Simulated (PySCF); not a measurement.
**C₃H₇ClGe: core binding energies at several levels of theory**

How much do the core binding energies of C₃H₇ClGe (`[Cl][GeH]1[CH2]C[CH2]1`) depend on the level of theory, and what does each level cost?

Computed with PySCF 2.14.0, with density-fitted response routines of our own, on a single molecule in the gas phase. Atoms count from 0, in the outputs and in this text.

**1. Starting geometry**

12 atoms, charge 0, multiplicity 1; geometry from: GFN2-xTB. The atoms were then displaced at random by about 0.01 Å, so the start is not that level's minimum.

Bonds of the start (Å): Cl0–Ge1 2.10, Ge1–C2 2.01, C2–C3 1.59, C3–C4 1.52, C4–Ge1 2.01, Ge1–H5 1.54, C2–H6 1.08, C2–H7 1.06, C3–H8 1.12, C3–H9 1.07, C4–H10 1.10, C4–H11 1.08.

**2. Geometry optimisation at PBE0-D3(BJ)/def2-SVP**

Job settings and geometry (Å):

```
{"job": {"xc": "PBE0", "basis": "def2-SVP", "d3": "d3bj", "grid": 1, "shake": 0.01, "kind": "geom"}, "charge": 0, "multiplicity": 1}
Cl    -0.761920     2.144100    -2.175700
Ge    -0.626330     1.203590    -0.297850
C     -0.940360    -0.780120    -0.230650
C      0.446990    -0.924820     0.528770
C      1.143140     0.377420     0.180960
H     -1.335760     2.118440     0.719080
H     -0.853140    -1.214020    -1.219670
H     -1.760130    -1.206700     0.283950
H      0.225580    -0.971150     1.624170
H      0.969160    -1.820760     0.255890
H      1.751560     0.773870     1.006500
H      1.780890     0.271870    -0.684480
```

The run is started by

```console
$ OMP_NUM_THREADS=1 python probes_run.py task.json out
```

One launch serves the whole session: the jobs run in the order shown.

What it wrote:

```text
step   0  E = -2654.71481385  max force = 0.041727
step   1  E = -2654.71823316  max force = 0.020428
step   2  E = -2654.72094001  max force = 0.005700
step   3  E = -2654.72158327  max force = 0.001796
step   4  E = -2654.72178280  max force = 0.001863
step   5  E = -2654.72195488  max force = 0.001869
step   6  E = -2654.72200580  max force = 0.001152
step   7  E = -2654.72203185  max force = 0.000333
step   8  E = -2654.72203641  max force = 0.000138
optimisation converged
```

Wall time 78 s (1 thread of Arm Neoverse V1, shared host); peak memory 0.5 GiB.

The steps of the relaxation:

| step | energy from step 0 (eV) | largest force component (eV/Å) |
| --- | --- | --- |
| 0 | 0.0000 | 2.1457 |
| 1 | -0.0930 | 1.0505 |
| 2 | -0.1667 | 0.2931 |
| 3 | -0.1842 | 0.0924 |
| 4 | -0.1896 | 0.0958 |
| 5 | -0.1943 | 0.0961 |
| 6 | -0.1957 | 0.0592 |
| 7 | -0.1964 | 0.0171 |
| 8 | -0.1965 | 0.0071 |

Distances of close pairs at the start and the end, largest changes first:

| bond | before (Å) | after (Å) | change (Å) |
| --- | --- | --- | --- |
| Cl0–Ge1 | 2.105 | 2.173 | +0.069 |
| Ge1–C4 | 2.011 | 1.968 | -0.043 |
| Ge1–C2 | 2.010 | 1.967 | -0.042 |
| C2–H7 | 1.058 | 1.098 | +0.041 |
| C2–C3 | 1.588 | 1.550 | -0.038 |
| C3–C4 | 1.517 | 1.551 | +0.034 |
| C3–H9 | 1.072 | 1.103 | +0.030 |
| C4–H11 | 1.080 | 1.101 | +0.021 |

The end geometry stands in the next job.

| at the end point | value |
| --- | --- |
| point group (found at 0.08 Å tolerance) | Cs |
| rotational constants (GHz, main isotopes) | 5.953, 1.661, 1.594 |
| dipole moment (D) | 2.30 |

**3. Core holes by ΔSCF: SCAN, X2C**

Job settings and geometry (Å):

```
{"job": {"kind": "xps"}, "charge": 0, "multiplicity": 1}
Cl    -0.898525     1.103384    -2.827312
Ge    -0.863203     0.746413    -0.684016
C     -0.539578    -1.105827    -0.105567
C      0.550389    -0.543643     0.842943
C      0.892288     0.826240     0.201995
H     -2.045087     1.534255    -0.090901
H     -0.107874    -1.673440    -0.944184
H     -1.337635    -1.703910     0.354765
H      0.124450    -0.388059     1.847378
H      1.420422    -1.209534     0.968450
H      1.141257     1.645563     0.889971
H      1.686402     0.744547    -0.555953
```

With the program's defaults for keys left out, this is: delta-SCF UKS SCAN, pcX-2 on the ionised atom, pcseg-1 elsewhere, spin-free X2C.

What it wrote:

```text
ground state, core basis on atom 0 (Cl), 164 functions
  cycle   1  E = -2674.07849777  |g| = 5.43e-01
  cycle   2  E = -2673.96260780  |g| = 8.26e-01
  cycle   3  E = -2674.15465050  |g| = 7.88e-02
  cycle   4  E = -2674.15614938  |g| = 5.18e-02
  cycle   5  E = -2674.15668088  |g| = 9.73e-03
  cycle   6  E = -2674.15670406  |g| = 4.65e-03
  cycle   7  E = -2674.15670961  |g| = 6.84e-04
  cycle   8  E = -2674.15671128  |g| = 2.85e-04
  E(ground) = -2674.28299324 Eh
hole in Cl 1s of atom 0
  cycle   1  E = -2568.97301510  |g| = 5.47e+00
  cycle   2  E = -2569.40033979  |g| = 2.17e+00
  cycle   3  E = -2569.81141923  |g| = 8.76e-01
  cycle   4  E = -2570.10940379  |g| = 4.38e-01
  cycle   5  E = -2570.21558594  |g| = 1.52e-01
  cycle   6  E = -2570.22806263  |g| = 3.14e-02
  cycle   7  E = -2570.22848621  |g| = 1.41e-02
  cycle   8  E = -2570.22858731  |g| = 3.12e-03
  cycle   9  E = -2570.22859341  |g| = 9.80e-04
  cycle  10  E = -2570.22859093  |g| = 1.94e-04
  E(ion) = -2570.36379566 Eh   <S^2> = 0.7521   hole on atom = 1.000   binding energy = 2827.785 eV
hole in Cl 2p of atom 0
  cycle   1  E = -2666.10947626  |g| = 1.71e+00
  cycle   2  E = -2666.04878910  |g| = 1.30e+00
  cycle   3  E = -2666.47992248  |g| = 4.01e-01
  cycle   4  E = -2666.55969078  |g| = 2.07e-01
  cycle   5  E = -2666.58407005  |g| = 3.94e-02
  cycle   6  E = -2666.58490544  |g| = 1.16e-02
  cycle   7  E = -2666.58498331  |g| = 4.24e-03
  cycle   8  E = -2666.58499227  |g| = 1.14e-03
  cycle   9  E = -2666.58499283  |g| = 2.42e-04
  E(ion) = -2666.72077390 Eh   <S^2> = 0.7522   hole on atom = 1.001   binding energy = 205.778 eV
  2p3/2 = 205.196 eV   2p1/2 = 206.850 eV
ground state, core basis on atom 2 (C), 153 functions
  cycle   1  E = -2673.97393201  |g| = 5.84e-02
  cycle   2  E = -2673.97390228  |g| = 2.23e-02
  cycle   3  E = -2673.97391098  |g| = 2.15e-02
  cycle   4  E = -2673.97403212  |g| = 3.40e-03
  cycle   5  E = -2673.97403911  |g| = 6.32e-04
  cycle   6  E = -2673.97403810  |g| = 9.62e-05
  E(ground) = -2674.11662600 Eh
hole in C 1s of atom 2
  cycle   1  E = -2662.71978407  |g| = 1.51e+00
  cycle   2  E = -2661.78545742  |g| = 1.97e+00
  cycle   3  E = -2663.24112723  |g| = 3.69e-01
  cycle   4  E = -2663.28376177  |g| = 1.93e-01
  cycle   5  E = -2663.30538190  |g| = 6.41e-02
  cycle   6  E = -2663.30765705  |g| = 1.30e-02
  cycle   7  E = -2663.30772022  |g| = 8.99e-03
  cycle   8  E = -2663.30776547  |g| = 2.09e-03
  cycle   9  E = -2663.30777067  |g| = 8.84e-04
  cycle  10  E = -2663.30777152  |g| = 3.10e-04
  E(ion) = -2663.44904700 Eh   <S^2> = 0.7715   hole on atom = 1.000   binding energy = 290.280 eV
ground state, core basis on atom 3 (C), 153 functions
  cycle   1  E = -2673.97312485  |g| = 5.77e-02
  cycle   2  E = -2673.97306942  |g| = 2.17e-02
  cycle   3  E = -2673.97304529  |g| = 2.35e-02
  cycle   4  E = -2673.97319146  |g| = 2.45e-03
  cycle   5  E = -2673.97319314  |g| = 4.84e-04
  E(ground) = -2674.11571705 Eh
hole in C 1s of atom 3
  cycle   1  E = -2662.70800704  |g| = 1.51e+00
  cycle   2  E = -2661.81092327  |g| = 1.96e+00
  cycle   3  E = -2663.22337698  |g| = 3.57e-01
  cycle   4  E = -2663.26935363  |g| = 1.42e-01
  cycle   5  E = -2663.27915736  |g| = 6.70e-02
  cycle   6  E = -2663.28174318  |g| = 9.30e-03
  cycle   7  E = -2663.28179562  |g| = 4.37e-03
  cycle   8  E = -2663.28180960  |g| = 1.63e-03
  cycle   9  E = -2663.28181188  |g| = 9.71e-04
  cycle  10  E = -2663.28181347  |g| = 4.58e-04
  E(ion) = -2663.42252783 Eh   <S^2> = 0.7706   hole on atom = 1.000   binding energy = 290.976 eV
```

It took 29 s on 1 thread of Arm Neoverse V1, shared host; peak memory 0.5 GiB.

Binding energies by hole, beside the orbital energy of the ground state; the difference holds orbital relaxation and, for a density functional, its self-interaction error:

| hole | stands for | environment | ΔSCF (eV; 2p as the shell's mean) | −ε (eV) | ⟨S²⟩ |
| --- | --- | --- | --- | --- | --- |
| Cl1s on Cl0 | Cl0 | chlorine bonded to Ge | 2827.79 | 2763.1 | 0.752 |
| Cl2p on Cl0 | Cl0 | chlorine bonded to Ge | 205.75 | 193.0 | 0.752 |
| C1s on C2 | C2, C4 | sp3 CH2 bonded to Ge | 290.28 | 273.9 | 0.771 |
| C1s on C3 | C3 | sp3 CH2 in a ring | 290.98 | 274.2 | 0.771 |

Each hole run stands for the others of its class of like atoms.

With the spin-orbit splitting: Cl0 2p3/2 205.20, 2p1/2 206.85 eV. The table gives each 2p level as the mean over the whole 2p shell (two parts 2p3/2, one part 2p1/2), which differs a little from the single hole in the log.

**4. Core holes by ΔSCF: B3LYP, X2C**

Settings changed since step 3:

```diff
@@ -1,2 +1,2 @@
-{"job": {"kind": "xps"}, "charge": 0, "multiplicity": 1}
+{"job": {"kind": "xps", "xc": "B3LYP"}, "charge": 0, "multiplicity": 1}
 Cl    -0.898525     1.103384    -2.827312
```

With the program's defaults for keys left out, this is: delta-SCF UKS B3LYP, pcX-2 on the ionised atom, pcseg-1 elsewhere, spin-free X2C.

What it wrote:

```text
ground state, core basis on atom 0 (Cl), 164 functions
  cycle   1  E = -2674.21632158  |g| = 4.64e-01
  cycle   2  E = -2674.16898619  |g| = 6.30e-01
  cycle   3  E = -2674.27541503  |g| = 4.63e-02
  cycle   4  E = -2674.27583471  |g| = 2.93e-02
  cycle   5  E = -2674.27603386  |g| = 4.92e-03
  cycle   6  E = -2674.27603766  |g| = 1.75e-03
  cycle   7  E = -2674.27604209  |g| = 1.70e-04
  E(ground) = -2674.27989257 Eh
hole in Cl 1s of atom 0
  cycle   1  E = -2569.18606936  |g| = 5.52e+00
  cycle   2  E = -2569.75373795  |g| = 2.11e+00
  cycle   3  E = -2570.22957973  |g| = 6.92e-01
  cycle   4  E = -2570.38397570  |g| = 3.25e-01
  cycle   5  E = -2570.44024387  |g| = 1.03e-01
  cycle   6  E = -2570.44562238  |g| = 9.21e-03
  cycle   7  E = -2570.44566071  |g| = 4.50e-03
  cycle   8  E = -2570.44567442  |g| = 4.98e-04
  E(ion) = -2570.44959464 Eh   <S^2> = 0.7512   hole on atom = 1.000   binding energy = 2825.366 eV
hole in Cl 2p of atom 0
  cycle   1  E = -2666.25258486  |g| = 1.66e+00
  cycle   2  E = -2666.32419793  |g| = 1.21e+00
  cycle   3  E = -2666.68760266  |g| = 2.52e-01
  cycle   4  E = -2666.71247857  |g| = 1.54e-01
  cycle   5  E = -2666.72593023  |g| = 2.12e-02
  cycle   6  E = -2666.72616641  |g| = 3.90e-03
  cycle   7  E = -2666.72617663  |g| = 1.02e-03
  cycle   8  E = -2666.72617636  |g| = 4.15e-04
  E(ion) = -2666.73007556 Eh   <S^2> = 0.7522   hole on atom = 1.001   binding energy = 205.441 eV
  2p3/2 = 204.790 eV   2p1/2 = 206.441 eV
ground state, core basis on atom 2 (C), 153 functions
  cycle   1  E = -2674.09366196  |g| = 4.33e-02
  cycle   2  E = -2674.09360239  |g| = 2.33e-02
  cycle   3  E = -2674.09365403  |g| = 1.85e-02
  cycle   4  E = -2674.09374389  |g| = 1.49e-03
  cycle   5  E = -2674.09374359  |g| = 2.87e-04
  E(ground) = -2674.09745597 Eh
hole in C 1s of atom 2
  cycle   1  E = -2662.84397063  |g| = 1.52e+00
  cycle   2  E = -2662.10800836  |g| = 1.89e+00
  cycle   3  E = -2663.38568271  |g| = 2.89e-01
  cycle   4  E = -2663.41663052  |g| = 1.13e-01
  cycle   5  E = -2663.42372454  |g| = 3.36e-02
  cycle   6  E = -2663.42438665  |g| = 4.56e-03
  cycle   7  E = -2663.42439881  |g| = 2.65e-03
  cycle   8  E = -2663.42440386  |g| = 1.06e-03
  cycle   9  E = -2663.42440473  |g| = 3.58e-04
  E(ion) = -2663.42809941 Eh   <S^2> = 0.7616   hole on atom = 1.000   binding energy = 290.328 eV
ground state, core basis on atom 3 (C), 153 functions
  cycle   1  E = -2674.09281940  |g| = 4.37e-02
  cycle   2  E = -2674.09278230  |g| = 2.16e-02
  cycle   3  E = -2674.09283156  |g| = 1.55e-02
  cycle   4  E = -2674.09289119  |g| = 1.31e-03
  cycle   5  E = -2674.09289091  |g| = 2.81e-04
  E(ground) = -2674.09661345 Eh
hole in C 1s of atom 3
  cycle   1  E = -2662.83176190  |g| = 1.52e+00
  cycle   2  E = -2662.15926937  |g| = 1.85e+00
  cycle   3  E = -2663.36295679  |g| = 2.82e-01
  cycle   4  E = -2663.39468955  |g| = 6.73e-02
  cycle   5  E = -2663.39669171  |g| = 3.11e-02
  cycle   6  E = -2663.39728063  |g| = 4.52e-03
  cycle   7  E = -2663.39729424  |g| = 1.88e-03
  cycle   8  E = -2663.39729836  |g| = 9.72e-04
  cycle   9  E = -2663.39729714  |g| = 3.38e-04
  E(ion) = -2663.40099252 Eh   <S^2> = 0.7609   hole on atom = 1.000   binding energy = 291.043 eV
```

It took 39 s on 1 thread of Arm Neoverse V1, shared host; peak memory 0.65 GiB.

The holes in one table. −ε is the ground-state orbital energy:

| hole | stands for | environment | ΔSCF (eV; 2p as the shell's mean) | −ε (eV) | ⟨S²⟩ |
| --- | --- | --- | --- | --- | --- |
| Cl1s on Cl0 | Cl0 | chlorine bonded to Ge | 2825.37 | 2771.5 | 0.751 |
| Cl2p on Cl0 | Cl0 | chlorine bonded to Ge | 205.34 | 195.7 | 0.752 |
| C1s on C2 | C2, C4 | sp3 CH2 bonded to Ge | 290.33 | 277.2 | 0.762 |
| C1s on C3 | C3 | sp3 CH2 in a ring | 291.04 | 277.5 | 0.761 |

Each hole run stands for the others of its class of like atoms.

With the spin-orbit splitting: Cl0 2p3/2 204.79, 2p1/2 206.44 eV. The table gives each 2p level as the mean over the whole 2p shell (two parts 2p3/2, one part 2p1/2), which differs a little from the single hole in the log.

**5. X-ray photoelectron lines: PBE0, X2C**

Settings changed since step 4:

```diff
@@ -1,2 +1,2 @@
-{"job": {"kind": "xps", "xc": "B3LYP"}, "charge": 0, "multiplicity": 1}
+{"job": {"kind": "xps", "xc": "PBE0"}, "charge": 0, "multiplicity": 1}
 Cl    -0.898525     1.103384    -2.827312
```

With the program's defaults for keys left out, this is: delta-SCF UKS PBE0, pcX-2 on the ionised atom, pcseg-1 elsewhere, spin-free X2C.

What it wrote:

```text
ground state, core basis on atom 0 (Cl), 164 functions
  cycle   1  E = -2673.60107137  |g| = 4.05e-01
  cycle   2  E = -2673.58067520  |g| = 4.98e-01
  cycle   3  E = -2673.64668350  |g| = 3.48e-02
  cycle   4  E = -2673.64689946  |g| = 2.38e-02
  cycle   5  E = -2673.64703312  |g| = 3.88e-03
  cycle   6  E = -2673.64703446  |g| = 1.45e-03
  cycle   7  E = -2673.64703479  |g| = 1.21e-04
  E(ground) = -2673.65016384 Eh
hole in Cl 1s of atom 0
  cycle   1  E = -2568.57813366  |g| = 5.51e+00
  cycle   2  E = -2569.24977338  |g| = 1.99e+00
  cycle   3  E = -2569.68885518  |g| = 5.82e-01
  cycle   4  E = -2569.79735835  |g| = 2.67e-01
  cycle   5  E = -2569.83574385  |g| = 7.54e-02
  cycle   6  E = -2569.83858389  |g| = 6.41e-03
  cycle   7  E = -2569.83860101  |g| = 3.07e-03
  cycle   8  E = -2569.83860921  |g| = 3.47e-04
  E(ion) = -2569.84179617 Eh   <S^2> = 0.7513   hole on atom = 1.000   binding energy = 2824.770 eV
hole in Cl 2p of atom 0
  cycle   1  E = -2665.62946455  |g| = 1.66e+00
  cycle   2  E = -2665.76887149  |g| = 1.12e+00
  cycle   3  E = -2666.07644318  |g| = 2.11e-01
  cycle   4  E = -2666.09358075  |g| = 1.30e-01
  cycle   5  E = -2666.10314688  |g| = 1.64e-02
  cycle   6  E = -2666.10328834  |g| = 2.77e-03
  cycle   7  E = -2666.10329216  |g| = 7.82e-04
  cycle   8  E = -2666.10329222  |g| = 3.30e-04
  E(ion) = -2666.10645918 Eh   <S^2> = 0.7526   hole on atom = 1.001   binding energy = 205.275 eV
  2p3/2 = 204.627 eV   2p1/2 = 206.273 eV
ground state, core basis on atom 2 (C), 153 functions
  cycle   1  E = -2673.46430160  |g| = 6.00e-02
  cycle   2  E = -2673.46424831  |g| = 2.54e-02
  cycle   3  E = -2673.46428904  |g| = 2.25e-02
  cycle   4  E = -2673.46442746  |g| = 1.80e-03
  cycle   5  E = -2673.46443166  |g| = 2.90e-04
  E(ground) = -2673.46761192 Eh
hole in C 1s of atom 2
  cycle   1  E = -2662.23365544  |g| = 1.52e+00
  cycle   2  E = -2661.66663342  |g| = 1.76e+00
  cycle   3  E = -2662.77817379  |g| = 2.76e-01
  cycle   4  E = -2662.80841157  |g| = 8.88e-02
  cycle   5  E = -2662.81267774  |g| = 2.78e-02
  cycle   6  E = -2662.81313608  |g| = 3.67e-03
  cycle   7  E = -2662.81314734  |g| = 1.96e-03
  cycle   8  E = -2662.81315085  |g| = 1.11e-03
  cycle   9  E = -2662.81315202  |g| = 3.80e-04
  E(ion) = -2662.81630487 Eh   <S^2> = 0.7655   hole on atom = 1.000   binding energy = 289.837 eV
ground state, core basis on atom 3 (C), 153 functions
  cycle   1  E = -2673.46362060  |g| = 6.00e-02
  cycle   2  E = -2673.46358307  |g| = 2.24e-02
  cycle   3  E = -2673.46361261  |g| = 1.93e-02
  cycle   4  E = -2673.46370772  |g| = 1.30e-03
  cycle   5  E = -2673.46370720  |g| = 2.28e-04
  E(ground) = -2673.46690242 Eh
hole in C 1s of atom 3
  cycle   1  E = -2662.22270228  |g| = 1.52e+00
  cycle   2  E = -2661.71261754  |g| = 1.72e+00
  cycle   3  E = -2662.75533519  |g| = 2.70e-01
  cycle   4  E = -2662.78529595  |g| = 5.21e-02
  cycle   5  E = -2662.78650214  |g| = 2.17e-02
  cycle   6  E = -2662.78679299  |g| = 4.28e-03
  cycle   7  E = -2662.78680820  |g| = 1.79e-03
  cycle   8  E = -2662.78681269  |g| = 9.52e-04
  cycle   9  E = -2662.78681415  |g| = 3.16e-04
  E(ion) = -2662.78997958 Eh   <S^2> = 0.7645   hole on atom = 1.000   binding energy = 290.534 eV
```

Wall time 36 s (1 thread of Arm Neoverse V1, shared host); peak memory 0.65 GiB.

Binding energies by hole, beside the orbital energy of the ground state; the difference holds orbital relaxation and, for a density functional, its self-interaction error:

| hole | stands for | environment | ΔSCF (eV; 2p as the shell's mean) | −ε (eV) | ⟨S²⟩ |
| --- | --- | --- | --- | --- | --- |
| Cl1s on Cl0 | Cl0 | chlorine bonded to Ge | 2824.77 | 2776.6 | 0.751 |
| Cl2p on Cl0 | Cl0 | chlorine bonded to Ge | 205.18 | 197.0 | 0.753 |
| C1s on C2 | C2, C4 | sp3 CH2 bonded to Ge | 289.84 | 278.6 | 0.765 |
| C1s on C3 | C3 | sp3 CH2 in a ring | 290.53 | 278.9 | 0.764 |

Each hole run stands for the others of its class of like atoms.

With the spin-orbit splitting: Cl0 2p3/2 204.63, 2p1/2 206.27 eV. The table gives each 2p level as the mean over the whole 2p shell (two parts 2p3/2, one part 2p1/2), which differs a little from the single hole in the log.

**6. X-ray photoelectron lines: PBE, X2C**

Settings changed since step 5:

```diff
@@ -1,2 +1,2 @@
-{"job": {"kind": "xps", "xc": "PBE0"}, "charge": 0, "multiplicity": 1}
+{"job": {"kind": "xps", "xc": "PBE"}, "charge": 0, "multiplicity": 1}
 Cl    -0.898525     1.103384    -2.827312
```

With the program's defaults for keys left out, this is: delta-SCF UKS PBE, pcX-2 on the ionised atom, pcseg-1 elsewhere, spin-free X2C.

What it wrote:

```text
ground state, core basis on atom 0 (Cl), 164 functions
  cycle   1  E = -2673.46115091  |g| = 5.64e-01
  cycle   2  E = -2673.26896520  |g| = 9.88e-01
  cycle   3  E = -2673.54640123  |g| = 1.07e-01
  cycle   4  E = -2673.54943342  |g| = 4.88e-02
  cycle   5  E = -2673.54994975  |g| = 1.25e-02
  cycle   6  E = -2673.54999102  |g| = 3.70e-03
  cycle   7  E = -2673.54999694  |g| = 5.75e-04
  cycle   8  E = -2673.54999889  |g| = 1.43e-04
  E(ground) = -2673.55430459 Eh
hole in Cl 1s of atom 0
  cycle   1  E = -2568.52624120  |g| = 5.56e+00
  cycle   2  E = -2568.66887066  |g| = 2.44e+00
  cycle   3  E = -2569.09816198  |g| = 1.15e+00
  cycle   4  E = -2569.62602493  |g| = 5.33e-01
  cycle   5  E = -2569.76215838  |g| = 2.50e-01
  cycle   6  E = -2569.79556754  |g| = 3.60e-02
  cycle   7  E = -2569.79613124  |g| = 1.98e-02
  cycle   8  E = -2569.79635377  |g| = 2.07e-03
  cycle   9  E = -2569.79635737  |g| = 7.69e-04
  cycle  10  E = -2569.79635748  |g| = 2.22e-04
  E(ion) = -2569.80073999 Eh   <S^2> = 0.7510   hole on atom = 1.000   binding energy = 2823.278 eV
hole in Cl 2p of atom 0
  cycle   1  E = -2665.54497515  |g| = 1.67e+00
  cycle   2  E = -2665.28777629  |g| = 1.48e+00
  cycle   3  E = -2665.87040193  |g| = 4.81e-01
  cycle   4  E = -2665.98884945  |g| = 2.43e-01
  cycle   5  E = -2666.02071550  |g| = 5.68e-02
  cycle   6  E = -2666.02255566  |g| = 1.53e-02
  cycle   7  E = -2666.02268318  |g| = 3.50e-03
  cycle   8  E = -2666.02268985  |g| = 1.37e-03
  cycle   9  E = -2666.02268824  |g| = 2.02e-04
  E(ion) = -2666.02704198 Eh   <S^2> = 0.7515   hole on atom = 1.001   binding energy = 204.827 eV
  2p3/2 = 204.149 eV   2p1/2 = 205.811 eV
ground state, core basis on atom 2 (C), 153 functions
  cycle   1  E = -2673.36496511  |g| = 7.35e-02
  cycle   2  E = -2673.36472280  |g| = 3.73e-02
  cycle   3  E = -2673.36452682  |g| = 4.53e-02
  cycle   4  E = -2673.36508783  |g| = 3.56e-03
  cycle   5  E = -2673.36509370  |g| = 7.66e-04
  cycle   6  E = -2673.36509373  |g| = 1.40e-04
  E(ground) = -2673.36945215 Eh
hole in C 1s of atom 2
  cycle   1  E = -2662.14702254  |g| = 1.53e+00
  cycle   2  E = -2660.76589361  |g| = 2.24e+00
  cycle   3  E = -2662.64263973  |g| = 3.97e-01
  cycle   4  E = -2662.66992873  |g| = 2.96e-01
  cycle   5  E = -2662.72391723  |g| = 7.75e-02
  cycle   6  E = -2662.72723602  |g| = 2.01e-02
  cycle   7  E = -2662.72743585  |g| = 7.73e-03
  cycle   8  E = -2662.72746599  |g| = 1.49e-03
  cycle   9  E = -2662.72746720  |g| = 3.96e-04
  E(ion) = -2662.73178900 Eh   <S^2> = 0.7624   hole on atom = 1.000   binding energy = 289.466 eV
ground state, core basis on atom 3 (C), 153 functions
  cycle   1  E = -2673.36436776  |g| = 7.41e-02
  cycle   2  E = -2673.36418965  |g| = 3.40e-02
  cycle   3  E = -2673.36410990  |g| = 3.79e-02
  cycle   4  E = -2673.36447067  |g| = 3.36e-03
  cycle   5  E = -2673.36447274  |g| = 6.94e-04
  cycle   6  E = -2673.36447521  |g| = 8.62e-05
  E(ground) = -2673.36884158 Eh
hole in C 1s of atom 3
  cycle   1  E = -2662.13596488  |g| = 1.53e+00
  cycle   2  E = -2660.38619523  |g| = 2.43e+00
  cycle   3  E = -2662.59296336  |g| = 4.19e-01
  cycle   4  E = -2662.60648900  |g| = 3.83e-01
  cycle   5  E = -2662.69642578  |g| = 9.29e-02
  cycle   6  E = -2662.70080268  |g| = 1.91e-02
  cycle   7  E = -2662.70100540  |g| = 6.11e-03
  cycle   8  E = -2662.70102580  |g| = 1.60e-03
  cycle   9  E = -2662.70102689  |g| = 7.57e-04
  cycle  10  E = -2662.70102622  |g| = 2.53e-04
  E(ion) = -2662.70535170 Eh   <S^2> = 0.7616   hole on atom = 1.000   binding energy = 290.168 eV
```

It took 18 s on 1 thread of Arm Neoverse V1, shared host; peak memory 0.5 GiB.

Binding energies by hole, beside the orbital energy of the ground state; the difference holds orbital relaxation and, for a density functional, its self-interaction error:

| hole | stands for | environment | ΔSCF (eV; 2p as the shell's mean) | −ε (eV) | ⟨S²⟩ |
| --- | --- | --- | --- | --- | --- |
| Cl1s on Cl0 | Cl0 | chlorine bonded to Ge | 2823.28 | 2747.9 | 0.751 |
| Cl2p on Cl0 | Cl0 | chlorine bonded to Ge | 204.70 | 189.7 | 0.752 |
| C1s on C2 | C2, C4 | sp3 CH2 bonded to Ge | 289.47 | 269.4 | 0.762 |
| C1s on C3 | C3 | sp3 CH2 in a ring | 290.17 | 269.7 | 0.762 |

Each hole run stands for the others of its class of like atoms.

With the spin-orbit splitting: Cl0 2p3/2 204.15, 2p1/2 205.81 eV. The table gives each 2p level as the mean over the whole 2p shell (two parts 2p3/2, one part 2p1/2), which differs a little from the single hole in the log.

(Continued in part 2 of 2.)
